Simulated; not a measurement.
Debugging a comparison of dispersion corrections of CHAlSSe, SMILES [Se]=[C]1[AlH][S]1 (unnamed code's Python interface).

Contents of `chalsse.xyz`:
```text
5

Se   -2.06340    0.37850   -0.24060
C    -0.94960   -0.56650    0.10300
Al    0.94400    0.23840    0.17710
S     0.52250   -1.73290    0.26270
H     1.59640    1.60890   -0.34360
```

`disp_chalsse.py`:
```python
'''Dispersion corrections for CHAlSSe.'''

import dft as az


def main() -> None:
    mol = az.Crystal.molecule_from_extxyz('chalsse.xyz')

    setup = mol.calculation().basis(gaussian='def2-SVP').charge(0.5)
    for name in ['revpbe', 'pbe0']:
        for correction in ('d3bj', 'd4'):
            r = setup.functional(name, dispersion=correction).run().report
            print(f'{name:8s} {correction:5s} total {r["free_energy_ev"]:.5f} eV, of which dispersion {1000 * r["dispersion"]["energy"]["ev"]:.2f} meV')


if __name__ == '__main__':
    main()
```

```console
$ python disp_chalsse.py
Traceback (most recent call last):
  File "disp_chalsse.py", line 17, in <module>
    main()
    ~~~~^^
  File "disp_chalsse.py", line 12, in main
    r = setup.functional(name, dispersion=correction).run().report
        ~~~~~~~~~~~~~~~~~~~~~~~~~~~~~~~~~~~~~~~~~~~~~~~~~^^
  ...
dft.RefusalError: invalid value for `total_charge`: a molecule in open space takes a whole number
```
(Library frames cut from the traceback.)

Find the fault and give the corrected script.

The fault: a molecule's charge must be whole. The correction:

```diff
--- before
+++ after
@@ -8,3 +8,3 @@
 
-    setup = mol.calculation().basis(gaussian='def2-SVP').charge(0.5)
+    setup = mol.calculation().basis(gaussian='def2-SVP')
     for name in ['revpbe', 'pbe0']:
```

With that change:

```console
$ python disp_chalsse.py
revpbe   d3bj  total -83807.16778 eV, of which dispersion -358.92 meV
revpbe   d4    total -83807.23726 eV, of which dispersion -428.40 meV
pbe0     d3bj  total -83800.03361 eV, of which dispersion -149.15 meV
pbe0     d4    total -83800.03337 eV, of which dispersion -148.91 meV
```

Caveats:
- Total energies depend on the basis set; only differences at equal settings carry meaning.
- The geometry is a force-field or estimated start, not a minimum of this method, and the basis set is short of its limit. D4 holds the three-body term, and d3bj doesn't.
- Hardware and time: 16 s on 1 thread of Arm Neoverse V1 (shared host), peak memory 0.23 GiB.
